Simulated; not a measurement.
# Ionisation of Rf: one atom, several choices of relativity

One table from this session's results is given with a row withheld; the runs are named, their logs left out.

Program: a radial shooting solver on a logarithmic mesh, Libxc functionals. Level of theory: Kohn-Sham, PBEsol, spin-unpolarised, spherical densities. These are calculated values, not measurements, unless marked.

## What is computed

| Property | Result |
| --- | --- |
| element | rutherfordium (Z = 104) |
| charge | 0 |
| electrons | 104 |
| configuration | [Rn] 5f14 6d2 7s2 |
| ion | Rf⁺, [Rn] 5f14 6d1 7s2 |
| choices | non-relativistic; scalar-relativistic; Dirac, 2j+1 shares; Dirac, low j first; scalar-relativistic, finite nucleus; Dirac, 2j+1 shares, finite nucleus; Dirac, c × 5; Dirac, c × 3 |

The first run:

Input:

```text
Z 104
configuration [Rn] 5f14 6d2 7s2
relativity non-relativistic
functional pbe_sol,pbe_sol
spin unpolarised
nucleus point
```

Among the steps run: non-relativistic: Rf.

One table of the session follows, with a row left open; its other results are not shown here.

It belongs to the step «non-relativistic: Rf». From the orbitals of this run (lengths in bohr):

| level | <r> | outermost maximum (interpolated) | 90 % within | nodes |
| --- | --- | --- | --- | --- |
| 5s | 0.6231 | 0.597 | 0.876 | 4 |
| 5p | ? | ? | ? | ? |
| 5d | 0.6931 | 0.637 | 1.00 | 2 |
| 6s | 1.404 | 1.27 | 2.00 | 5 |
| 6p | 1.572 | 1.38 | 2.27 | 4 |
| 5f | 0.8826 | 0.716 | 1.37 | 1 |
| 6d | 2.481 | 1.84 | 3.94 | 3 |
| 7s | 4.070 | 3.48 | 5.97 | 6 |

Estimate the missing values for 5p.

**Answer.** <r>: 0.6425; outermost maximum (interpolated): 0.609; 90 % within: 0.910; nodes: 3. In the column «<r>» it lies between 5s (0.6231) and 5d (0.6931).

Caveats from the session: Spin polarisation and multiplet splitting of open shells are left out at every level.

Cost: 16 timed runs behind this took 0.21 to 0.35 s of wall time each (median 0.31 s), on one thread (processor not recorded).
